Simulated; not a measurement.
**H4MgNO5+: geometry and frequencies at several levels**

Wanted for H4MgNO5+: geometry and frequencies at several levels. Charge +1.

Program: an electronic-structure code. Level of theory: the levels named in each step. These are calculated values, not measurements.

## 1. Starting point

Bond lengths: O3–N4 1.167 Å, N4–O5 1.252 Å, N4–O6 1.252 Å, O1–Mg7 1.886 Å, O2–Mg7 1.889 Å, N4–Mg7 2.140 Å, O5–Mg7 1.811 Å, O6–Mg7 1.815 Å, O1–H8 0.968 Å, O1–H9 0.968 Å, O2–H10 0.968 Å, O2–H11 0.969 Å. Angles (14 of 24 angles, heavy atoms first): O3–N4–O5 122.4°, O3–N4–O6 122.1°, O3–N4–Mg7 179.1°, O5–N4–O6 115.5°, O5–N4–Mg7 57.7°, O6–N4–Mg7 57.8°, N4–O5–Mg7 86.6°, N4–O6–Mg7 86.4°, O1–Mg7–O2 124.5°, O1–Mg7–N4 118.0°, O1–Mg7–O5 114.3°, O1–Mg7–O6 110.3°, O2–Mg7–N4 117.6°, O2–Mg7–O5 110.4°.

As a file:

```xyz
11

O     1.9523   -0.6358   -1.1746
O    -1.3287   -1.0248   -1.6672
O    -0.4583    1.2472    2.1305
N    -0.2550    0.6659    1.1397
O    -0.1600   -0.5815    1.1019
O    -0.0918    1.2520    0.0455
Mg    0.1499   -0.3974   -0.6732
H     2.5202   -1.4046   -1.0222
H     2.4991    0.0488   -1.5872
H    -1.7635   -0.6104   -2.4263
H    -1.8337   -1.8209   -1.4454
```

## 2. A rough first relaxation, PBE-D4/def2-SVP

Contents of input.yaml:

```yaml
crystal:
  periodic: [false, false, false]
  atoms:
    - { symbol: O, position_ang: [1.95225, -0.6358, -1.17461] }
    - { symbol: O, position_ang: [-1.32867, -1.02478, -1.66724] }
    - { symbol: O, position_ang: [-0.45833, 1.24721, 2.1305] }
    - { symbol: "N", position_ang: [-0.25504, 0.66587, 1.13966] }
    - { symbol: O, position_ang: [-0.16001, -0.58149, 1.10192] }
    - { symbol: O, position_ang: [-0.09178, 1.25198, 0.04553] }
    - { symbol: Mg, position_ang: [0.14993, -0.39738, -0.67315] }
    - { symbol: H, position_ang: [2.52017, -1.40465, -1.02218] }
    - { symbol: H, position_ang: [2.49914, 0.0488, -1.58719] }
    - { symbol: H, position_ang: [-1.76348, -0.61038, -2.42625] }
    - { symbol: H, position_ang: [-1.8337, -1.82086, -1.44544] }
total_charge: 1
basis:
  gaussian: { orbitals: def2-SVP }
hamiltonian:
  xc: pbe
  dispersion: d4
relax:
  f_tol: 0.03
  max_steps: 200
```

Launch:

```sh
$ dft run input.yaml --threads 4 --pin off --max-ram 10240MiB --backend cpu --events-out ev --progress --plain --runs-dir out
```

The log of the run (excerpt; [...] marks lines left out):

```text
Warning: RAYON_NUM_THREADS=4 ignored (pool sized by the plan → 4); use --threads N
[...]
Functional definition: PBE
[...]
1298 factors; their error is unknown
[...]
mean field -17201.73474019 eV, -632.1520919474 hartree, gradient 2.2e-5 eV, S^2 0.000000; 0 other end points of the search recorded, 0 dependent functions left out
[...]
reference -17201.73480128 eV, -632.1520941924 hartree; 31, 31 occupied and 91, 91 virtual orbitals, 1298 factors
relax step   1: F+E_penalty+E_count = -17201.91866414 eV  Δ(F+E_penalty+E_count) = +0.000e0 eV  max|allowed force component| = 3.823e0 eV/Å  Δτ_max = 0.0000 Å  (29 SCF iters, accepted)
[...]
Atom 3 at    -0.318510     0.848695     1.452019 Å, force     0.000117     0.000777    -0.000068 eV/Å
Atom 4 at    -0.608299    -0.424835     1.273760 Å, force     0.000493     0.000380    -0.001580 eV/Å
Atom 5 at     0.244087     1.399347     0.394682 Å, force    -0.000315    -0.002224    -0.000044 eV/Å
Atom 6 at     0.133028    -0.349466    -0.596532 Å, force     0.000371     0.000232    -0.000407 eV/Å
Atom 7 at     2.345150    -1.404019    -1.882193 Å, force    -0.000920     0.000481     0.000807 eV/Å
Atom 8 at     2.657021     0.027357    -1.318200 Å, force    -0.001869    -0.000153     0.000505 eV/Å
Atom 9 at    -1.329872    -1.300949    -2.744593 Å, force     0.000523     0.000404     0.000917 eV/Å
Atom 10 at    -2.060965    -1.609156    -1.390050 Å, force     0.001646     0.000451     0.000479 eV/Å
Dipole moment:     0.464949    -1.235672    -2.114119 e Å
```

Run time: 30 s. Hardware: 4 threads of Arm Neoverse N1, shared host; peak memory 0.17 GiB.

Step by step:

| step | energy from step 1 (eV) | largest force component (eV/Å) |
| --- | --- | --- |
| 1 | 0.0000 | 3.8226 |
| 2 | -0.7129 | 1.9072 |
| 3 | -1.0583 | 0.8855 |
| 4 | -1.1119 | 0.2545 |
| 5 | -1.1288 | 0.1056 |
| 6 | -1.1467 | 0.0415 |
| 7 | -1.1531 | 0.3891 |
| 8 | -1.1594 | 0.0710 |
| 9 | -1.1616 | 0.0181 |
| 10 | -1.1610 | 0.2010 |
| 11 | -1.1618 | 0.1192 |
| 12 | -1.1619 | 0.0855 |
| 13 | -1.1624 | 0.0022 |

Step 1 is the start. Step 10 was tried and not accepted.

Before: Bond lengths: O3–N4 1.167 Å, N4–O5 1.252 Å, N4–O6 1.252 Å, O1–Mg7 1.886 Å, O2–Mg7 1.889 Å, N4–Mg7 2.140 Å, O5–Mg7 1.811 Å, O6–Mg7 1.815 Å, O1–H8 0.968 Å, O1–H9 0.968 Å, O2–H10 0.968 Å, O2–H11 0.969 Å. Angles (14 of 24 angles, heavy atoms first): O3–N4–O5 122.4°, O3–N4–O6 122.1°, O3–N4–Mg7 179.1°, O5–N4–O6 115.5°, O5–N4–Mg7 57.7°, O6–N4–Mg7 57.8°, N4–O5–Mg7 86.6°, N4–O6–Mg7 86.4°, O1–Mg7–O2 124.5°, O1–Mg7–N4 118.0°, O1–Mg7–O5 114.3°, O1–Mg7–O6 110.3°, O2–Mg7–N4 117.6°, O2–Mg7–O5 110.4°.

After: Bond lengths: O3–N4 1.190 Å, N4–O5 1.318 Å, N4–O6 1.318 Å, O1–Mg7 2.017 Å, O2–Mg7 2.016 Å, O5–Mg7 2.013 Å, O6–Mg7 2.013 Å, O1–H8 0.979 Å, O1–H9 0.981 Å, O2–H10 0.978 Å, O2–H11 0.981 Å. Angles (14 of 17 angles, heavy atoms first): O3–N4–O5 123.6°, O3–N4–O6 123.6°, O5–N4–O6 112.9°, N4–O5–Mg7 90.5°, N4–O6–Mg7 90.5°, O1–Mg7–O2 107.0°, O1–Mg7–O5 136.1°, O1–Mg7–O6 106.2°, O2–Mg7–O5 106.1°, O2–Mg7–O6 135.9°, O5–Mg7–O6 66.1°, Mg7–O1–H8 131.9°, Mg7–O1–H9 120.4°, Mg7–O2–H10 131.9°.

## 3. Relaxation, HF/STO-3G

Contents of input.yaml:

```yaml
crystal:
  periodic: [false, false, false]
  atoms:
    - { symbol: O, position_ang: [1.93642597, -0.62371191, -1.45613165] }
    - { symbol: O, position_ang: [-1.22620678, -1.26385592, -1.77231658] }
    - { symbol: O, position_ang: [-0.54138062, 1.43911189, 2.4611042] }
    - { symbol: "N", position_ang: [-0.31851002, 0.84869543, 1.45201886] }
    - { symbol: O, position_ang: [-0.6082994, -0.4248346, 1.27375985] }
    - { symbol: O, position_ang: [0.24408721, 1.39934727, 0.39468211] }
    - { symbol: Mg, position_ang: [0.13302844, -0.34946599, -0.59653162] }
    - { symbol: H, position_ang: [2.34515025, -1.40401911, -1.88219264] }
    - { symbol: H, position_ang: [2.65702105, 0.02735735, -1.3181999] }
    - { symbol: H, position_ang: [-1.32987153, -1.30094864, -2.7445926] }
    - { symbol: H, position_ang: [-2.06096457, -1.60915576, -1.39005003] }
total_charge: 1
basis:
  gaussian: { orbitals: STO-3G }
hamiltonian:
  xc: hf
relax:
  f_tol: 0.002
  max_steps: 150
```

Launch:

```sh
$ dft run input.yaml --threads 4 --pin off --max-ram 10240MiB --backend cpu --events-out ev --progress --plain --runs-dir out
```

The log of the run (excerpt; [...] marks lines left out):

```text
Warning: RAYON_NUM_THREADS=4 ignored (pool sized by the plan → 4); use --threads N
[...]
Functional definition: HF
[...]
614 factors; integrals over basis functions are off by at most 1.0e-4 eV
[...]
mean field -16933.88277674 eV, -622.3087138472 hartree, gradient 1.8e-5 eV, S^2 0.000000; 0 other end points of the search recorded, 0 dependent functions left out
[...]
reference -16933.88277674 eV, -622.3087138472 hartree; 31, 31 occupied and 12, 12 virtual orbitals, 614 factors
[...]
Atom 6 at     0.127390    -0.338357    -0.578744 Å, force     0.000484    -0.001054    -0.001835 eV/Å
Atom 7 at     2.219276    -1.515672    -1.541593 Å, force    -0.000459     0.000714     0.000214 eV/Å
Atom 8 at     2.519517     0.005148    -1.380045 Å, force     0.000736     0.000904    -0.000067 eV/Å
Atom 9 at    -1.299414    -0.935480    -2.651566 Å, force     0.000208    -0.000063     0.000692 eV/Å
Atom 10 at    -1.909688    -1.628640    -1.396091 Å, force    -0.000813    -0.000589     0.000566 eV/Å
Dipole moment:     0.404164    -1.079173    -1.845770 e Å
```

Wall time 7.2 s (4 threads of Arm Neoverse N1, shared host); peak memory 0.11 GiB.

Relaxation path:

```
step  energy from step 1 (eV)  largest force component (eV/Å)
   1                   0.0000                          5.6865
   2                  -1.0459                          1.1935
   3                  -1.1460                          0.3537
   4                  -1.1533                          0.1377
   5                  -1.1677                          0.2711
   6                  -1.1761                          0.0620
   7                  -1.1775                          0.0168
   8                  -1.1776                          0.0073
   9                  -1.1776                          0.0019
```

Step 1 is the start.

Before: Bond lengths: O3–N4 1.190 Å, N4–O5 1.318 Å, N4–O6 1.318 Å, O1–Mg7 2.017 Å, O2–Mg7 2.016 Å, O5–Mg7 2.013 Å, O6–Mg7 2.013 Å, O1–H8 0.979 Å, O1–H9 0.981 Å, O2–H10 0.978 Å, O2–H11 0.981 Å. Angles (14 of 17 angles, heavy atoms first): O3–N4–O5 123.6°, O3–N4–O6 123.6°, O5–N4–O6 112.9°, N4–O5–Mg7 90.5°, N4–O6–Mg7 90.5°, O1–Mg7–O2 107.0°, O1–Mg7–O5 136.1°, O1–Mg7–O6 106.2°, O2–Mg7–O5 106.1°, O2–Mg7–O6 135.9°, O5–Mg7–O6 66.1°, Mg7–O1–H8 131.9°, Mg7–O1–H9 120.4°, Mg7–O2–H10 131.9°.

After: Bond lengths: O3–N4 1.240 Å, N4–O5 1.376 Å, N4–O6 1.376 Å, O1–Mg7 1.870 Å, O2–Mg7 1.870 Å, O5–Mg7 1.854 Å, O6–Mg7 1.854 Å, O1–H8 0.978 Å, O1–H9 0.978 Å, O2–H10 0.978 Å, O2–H11 0.978 Å. Angles (14 of 17 angles, heavy atoms first): O3–N4–O5 124.6°, O3–N4–O6 124.6°, O5–N4–O6 110.7°, N4–O5–Mg7 87.0°, N4–O6–Mg7 87.0°, O1–Mg7–O2 105.5°, O1–Mg7–O5 123.8°, O1–Mg7–O6 113.7°, O2–Mg7–O5 113.7°, O2–Mg7–O6 123.9°, O5–Mg7–O6 75.2°, Mg7–O1–H8 127.7°, Mg7–O1–H9 123.7°, Mg7–O2–H10 127.7°.

## 4. Frequencies, HF/STO-3G

Contents of input.yaml:

```yaml
crystal:
  periodic: [false, false, false]
  atoms:
    - { symbol: O, position_ang: [1.79486611, -0.6521323, -1.36468863] }
    - { symbol: O, position_ang: [-1.11905386, -1.14760652, -1.71370168] }
    - { symbol: O, position_ang: [-0.520874, 1.39301276, 2.38268898] }
    - { symbol: "N", position_ang: [-0.290651, 0.77799116, 1.33071596] }
    - { symbol: O, position_ang: [-0.2292214, -0.59207473, 1.2231815] }
    - { symbol: O, position_ang: [-0.06166692, 1.37233192, 0.1113933] }
    - { symbol: Mg, position_ang: [0.12739004, -0.33835709, -0.57874439] }
    - { symbol: H, position_ang: [2.2192761, -1.51567198, -1.54159274] }
    - { symbol: H, position_ang: [2.51951713, 0.0051475, -1.38004545] }
    - { symbol: H, position_ang: [-1.29941409, -0.9354804, -2.65156551] }
    - { symbol: H, position_ang: [-1.90968813, -1.62864031, -1.39609133] }
total_charge: 1
basis:
  gaussian: { orbitals: STO-3G }
hamiltonian:
  xc: hf
phonons: {}
```

Launch:

```sh
$ dft run input.yaml --threads 4 --pin off --max-ram 10240MiB --backend cpu --events-out ev --progress --plain --runs-dir out
```

The log of the run (excerpt; [...] marks lines left out):

```text
Warning: RAYON_NUM_THREADS=4 ignored (pool sized by the plan → 4); use --threads N
[...]
[... 1 set-up line as earlier in the session ...]
[...]
620 factors; integrals over basis functions are off by at most 1.1e-4 eV
[...]
mean field -16935.06052530 eV, -622.3519953085 hartree, gradient 1.7e-5 eV, S^2 0.000000; 0 other end points of the search recorded, 0 dependent functions left out
[...]
reference -16935.06052530 eV, -622.3519953085 hartree; 31, 31 occupied and 12, 12 virtual orbitals, 620 factors
[...]
Atom 9 at    -1.299414    -0.935480    -2.651566 Å, force     0.000212    -0.000064     0.000691 eV/Å
Atom 10 at    -1.909688    -1.628640    -1.396091 Å, force    -0.000816    -0.000595     0.000553 eV/Å
Dipole moment:     0.404164    -1.079172    -1.845769 e Å
Vibrations: 61.44 72.59 81.49 109.87 110.10 159.60 183.61 401.60 408.97 436.73 479.33 620.69 650.57 681.81 704.61 709.20 772.64 936.40 994.24 1313.37 1894.83 2080.69 2082.61 4269.55 4269.61 4471.42 4471.49 cm⁻¹, zero-point energy 2.072337 eV
```

It took 30 s on 4 threads of Arm Neoverse N1, shared host; peak memory 0.098 GiB.

Harmonic frequencies (cm⁻¹; negative: imaginary): 61, 73, 81, 110, 110, 160, 184, 402, 409, 437, 479, 621, 651, 682, 705, 709, 773, 936, 994, 1313, 1895, 2081, 2083, 4270, 4270, 4471, 4471.

## 5. Relaxation, HF/6-31G*

Contents of input.yaml:

```yaml
crystal:
  periodic: [false, false, false]
  atoms:
    - { symbol: O, position_ang: [1.93642597, -0.62371191, -1.45613165] }
    - { symbol: O, position_ang: [-1.22620678, -1.26385592, -1.77231658] }
    - { symbol: O, position_ang: [-0.54138062, 1.43911189, 2.4611042] }
    - { symbol: "N", position_ang: [-0.31851002, 0.84869543, 1.45201886] }
    - { symbol: O, position_ang: [-0.6082994, -0.4248346, 1.27375985] }
    - { symbol: O, position_ang: [0.24408721, 1.39934727, 0.39468211] }
    - { symbol: Mg, position_ang: [0.13302844, -0.34946599, -0.59653162] }
    - { symbol: H, position_ang: [2.34515025, -1.40401911, -1.88219264] }
    - { symbol: H, position_ang: [2.65702105, 0.02735735, -1.3181999] }
    - { symbol: H, position_ang: [-1.32987153, -1.30094864, -2.7445926] }
    - { symbol: H, position_ang: [-2.06096457, -1.60915576, -1.39005003] }
total_charge: 1
basis:
  gaussian: { orbitals: "6-31G*" }
hamiltonian:
  xc: hf
relax:
  f_tol: 0.002
  max_steps: 150
```

Launch:

```sh
$ dft run input.yaml --threads 4 --pin off --max-ram 10240MiB --backend cpu --events-out ev --progress --plain --runs-dir out
```

The log of the run:

```text
Warning: RAYON_NUM_THREADS=4 ignored (pool sized by the plan → 4); use --threads N
The last accepted step is kept in <dir> (removed where the run ends without a failure and the disk answers)
Engine: dft, aarch64-unknown-linux-gnu
[... 1 set-up line as earlier in the session ...]
  exchange = exact_x
  correlation = 0
1128 factors; integrals over basis functions are off by at most 3.6e-4 eV
mean field evaluation 1: about -17146.0117 eV, gradient 7.3e1 eV
mean field evaluation 2: about -17146.1402 eV, gradient 7.4e1 eV
mean field evaluation 4: about -17155.1841 eV, gradient 5.7e0 eV
mean field evaluation 8: about -17155.2979 eV, gradient 7.8e-1 eV
mean field -17155.30420064 eV, -630.4458010906 hartree, gradient 2.7e-5 eV, S^2 0.000000; 0 other end points of the search recorded, 0 dependent functions left out
the calculation of the forces begins
reference -17155.30420064 eV, -630.4458010906 hartree; 31, 31 occupied and 86, 86 virtual orbitals, 1128 factors
relax step   1: F+E_penalty+E_count = -17155.30420064 eV  Δ(F+E_penalty+E_count) = +0.000e0 eV  max|allowed force component| = 3.420e0 eV/Å  Δτ_max = 0.0000 Å  (42 SCF iters, accepted)
these checks for a lower state are left out or cut short: starts, cluster_reference, orbital_swaps, neighbouring_geometries, increment
1128 factors; integrals over basis functions are off by at most 3.4e-4 eV
mean field evaluation 16: about -17155.2975 eV, gradient 5.3e0 eV
mean field -17155.55826192 eV, -630.4551376704 hartree, gradient 2.3e-5 eV, S^2 0.000000; 0 other end points of the search recorded, 0 dependent functions left out
the calculation of the forces begins
reference -17155.55826192 eV, -630.4551376704 hartree; 31, 31 occupied and 86, 86 virtual orbitals, 1128 factors
relax step   2: F+E_penalty+E_count = -17155.55826192 eV  Δ(F+E_penalty+E_count) = -2.541e-1 eV  max|allowed force component| = 9.194e-1 eV/Å  Δτ_max = 0.0549 Å  (37 SCF iters, accepted)
these checks for a lower state are left out or cut short: starts, cluster_reference, orbital_swaps, neighbouring_geometries, increment
1128 factors; integrals over basis functions are off by at most 3.4e-4 eV
mean field -17155.58006957 eV, -630.4559390870 hartree, gradient 2.0e-5 eV, S^2 0.000000; 0 other end points of the search recorded, 0 dependent functions left out
the calculation of the forces begins
reference -17155.58006957 eV, -630.4559390870 hartree; 31, 31 occupied and 86, 86 virtual orbitals, 1128 factors
relax step   3: F+E_penalty+E_count = -17155.58006957 eV  Δ(F+E_penalty+E_count) = -2.181e-2 eV  max|allowed force component| = 2.419e-1 eV/Å  Δτ_max = 0.0181 Å  (39 SCF iters, accepted)
these checks for a lower state are left out or cut short: starts, cluster_reference, orbital_swaps, neighbouring_geometries, increment
1128 factors; integrals over basis functions are off by at most 3.4e-4 eV
mean field evaluation 32: about -17155.5801 eV, gradient 5.9e-1 eV
mean field -17155.58097351 eV, -630.4559723060 hartree, gradient 2.0e-5 eV, S^2 0.000000; 0 other end points of the search recorded, 0 dependent functions left out
the calculation of the forces begins
reference -17155.58097351 eV, -630.4559723060 hartree; 31, 31 occupied and 86, 86 virtual orbitals, 1128 factors
relax step   4: F+E_penalty+E_count = -17155.58097351 eV  Δ(F+E_penalty+E_count) = -9.039e-4 eV  max|allowed force component| = 1.990e-2 eV/Å  Δτ_max = 0.0094 Å  (40 SCF iters, accepted)
these checks for a lower state are left out or cut short: starts, cluster_reference, orbital_swaps, neighbouring_geometries, increment
1128 factors; integrals over basis functions are off by at most 3.4e-4 eV
mean field -17155.58216340 eV, -630.4560160337 hartree, gradient 2.8e-5 eV, S^2 0.000000; 0 other end points of the search recorded, 0 dependent functions left out
the calculation of the forces begins
reference -17155.58216340 eV, -630.4560160337 hartree; 31, 31 occupied and 86, 86 virtual orbitals, 1128 factors
relax step   5: F+E_penalty+E_count = -17155.58216340 eV  Δ(F+E_penalty+E_count) = -1.190e-3 eV  max|allowed force component| = 2.486e-2 eV/Å  Δτ_max = 0.0561 Å  (37 SCF iters, accepted)
these checks for a lower state are left out or cut short: starts, cluster_reference, orbital_swaps, neighbouring_geometries, increment
1128 factors; integrals over basis functions are off by at most 3.4e-4 eV
mean field -17155.58232408 eV, -630.4560219384 hartree, gradient 2.1e-5 eV, S^2 0.000000; 0 other end points of the search recorded, 0 dependent functions left out
the calculation of the forces begins
reference -17155.58232408 eV, -630.4560219384 hartree; 31, 31 occupied and 86, 86 virtual orbitals, 1128 factors
relax step   6: F+E_penalty+E_count = -17155.58232408 eV  Δ(F+E_penalty+E_count) = -1.607e-4 eV  max|allowed force component| = 2.152e-2 eV/Å  Δτ_max = 0.0162 Å  (40 SCF iters, accepted)
these checks for a lower state are left out or cut short: starts, cluster_reference, orbital_swaps, neighbouring_geometries, increment
1128 factors; integrals over basis functions are off by at most 3.4e-4 eV
mean field -17155.58235034 eV, -630.4560229035 hartree, gradient 2.0e-5 eV, S^2 0.000000; 0 other end points of the search recorded, 0 dependent functions left out
the calculation of the forces begins
reference -17155.58235034 eV, -630.4560229035 hartree; 31, 31 occupied and 86, 86 virtual orbitals, 1128 factors
relax step   7: F+E_penalty+E_count = -17155.58235034 eV  Δ(F+E_penalty+E_count) = -2.626e-5 eV  max|allowed force component| = 1.094e-2 eV/Å  Δτ_max = 0.0079 Å  (40 SCF iters, accepted)
these checks for a lower state are left out or cut short: starts, cluster_reference, orbital_swaps, neighbouring_geometries, increment
1128 factors; integrals over basis functions are off by at most 3.4e-4 eV
mean field -17155.58235467 eV, -630.4560230626 hartree, gradient 2.2e-5 eV, S^2 0.000000; 0 other end points of the search recorded, 0 dependent functions left out
the calculation of the forces begins
reference -17155.58235467 eV, -630.4560230626 hartree; 31, 31 occupied and 86, 86 virtual orbitals, 1128 factors
relax step   8: F+E_penalty+E_count = -17155.58235467 eV  Δ(F+E_penalty+E_count) = -4.330e-6 eV  max|allowed force component| = 6.165e-4 eV/Å  Δτ_max = 0.0024 Å  (29 SCF iters, accepted)
1128 factors; integrals over basis functions are off by at most 3.4e-4 eV
mean field evaluation 64: about -17155.3866 eV, gradient 5.9e-1 eV
mean field -17155.58235467 eV, -630.4560230626 hartree, gradient 2.2e-5 eV, S^2 0.000000; 1 other end points of the search recorded, 0 dependent functions left out
the calculation of the forces begins
reference -17155.58235467 eV, -630.4560230626 hartree; 31, 31 occupied and 86, 86 virtual orbitals, 1128 factors
Total energy: -17155.58235467 eV, -630.4560230626 hartree
Atom 0 at     1.959830    -0.621590    -1.416645 Å, force     0.000261     0.000026    -0.000181 eV/Å
Atom 1 at    -1.261891    -1.237023    -1.762459 Å, force    -0.000127    -0.000214    -0.000180 eV/Å
Atom 2 at    -0.520607     1.391410     2.380023 Å, force     0.000197    -0.000375    -0.000617 eV/Å
Atom 3 at    -0.305821     0.818250     1.399636 Å, force    -0.000271     0.000266     0.000474 eV/Å
Atom 4 at    -0.501215    -0.430277     1.257947 Å, force     0.000214    -0.000218    -0.000002 eV/Å
Atom 5 at     0.150858     1.369490     0.348613 Å, force    -0.000028     0.000099    -0.000264 eV/Å
Atom 6 at     0.136178    -0.361298    -0.617996 Å, force    -0.000048     0.000099     0.000183 eV/Å
Atom 7 at     2.371530    -1.386614    -1.813311 Å, force    -0.000063     0.000092     0.000324 eV/Å
Atom 8 at     2.645059     0.031767    -1.276878 Å, force    -0.000120    -0.000100     0.000039 eV/Å
Atom 9 at    -1.379190    -1.257913    -2.710038 Å, force    -0.000074     0.000237     0.000252 eV/Å
Atom 10 at    -2.064251    -1.577682    -1.367343 Å, force     0.000059     0.000088    -0.000028 eV/Å
Dipole moment:     0.475731    -1.269600    -2.171640 e Å
```

Wall time 16 s (4 threads of Arm Neoverse N1, shared host); peak memory 0.25 GiB.

Relaxation path:

| step | E - E(step 1) (eV) | largest force component (eV/Å) |
| --- | --- | --- |
| 1 | 0.0000 | 3.4203 |
| 2 | -0.2541 | 0.9194 |
| 3 | -0.2759 | 0.2419 |
| 4 | -0.2768 | 0.0199 |
| 5 | -0.2780 | 0.0249 |
| 6 | -0.2781 | 0.0215 |
| 7 | -0.2781 | 0.0109 |
| 8 | -0.2782 | 0.0006 |

Step 1 is the start.

Before: Bond lengths: O3–N4 1.190 Å, N4–O5 1.318 Å, N4–O6 1.318 Å, O1–Mg7 2.017 Å, O2–Mg7 2.016 Å, O5–Mg7 2.013 Å, O6–Mg7 2.013 Å, O1–H8 0.979 Å, O1–H9 0.981 Å, O2–H10 0.978 Å, O2–H11 0.981 Å. Angles (14 of 17 angles, heavy atoms first): O3–N4–O5 123.6°, O3–N4–O6 123.6°, O5–N4–O6 112.9°, N4–O5–Mg7 90.5°, N4–O6–Mg7 90.5°, O1–Mg7–O2 107.0°, O1–Mg7–O5 136.1°, O1–Mg7–O6 106.2°, O2–Mg7–O5 106.1°, O2–Mg7–O6 135.9°, O5–Mg7–O6 66.1°, Mg7–O1–H8 131.9°, Mg7–O1–H9 120.4°, Mg7–O2–H10 131.9°.

After: Bond lengths: O3–N4 1.156 Å, N4–O5 1.272 Å, N4–O6 1.272 Å, O1–Mg7 2.008 Å, O2–Mg7 2.008 Å, O5–Mg7 1.982 Å, O6–Mg7 1.982 Å, O1–H8 0.955 Å, O1–H9 0.957 Å, O2–H10 0.955 Å, O2–H11 0.957 Å. Angles (14 of 17 angles, heavy atoms first): O3–N4–O5 123.6°, O3–N4–O6 123.6°, O5–N4–O6 112.9°, N4–O5–Mg7 91.3°, N4–O6–Mg7 91.3°, O1–Mg7–O2 110.4°, O1–Mg7–O5 131.6°, O1–Mg7–O6 107.5°, O2–Mg7–O5 107.5°, O2–Mg7–O6 131.6°, O5–Mg7–O6 64.6°, Mg7–O1–H8 131.3°, Mg7–O1–H9 120.2°, Mg7–O2–H10 131.3°.

(Part 1 of 2 ends here.)
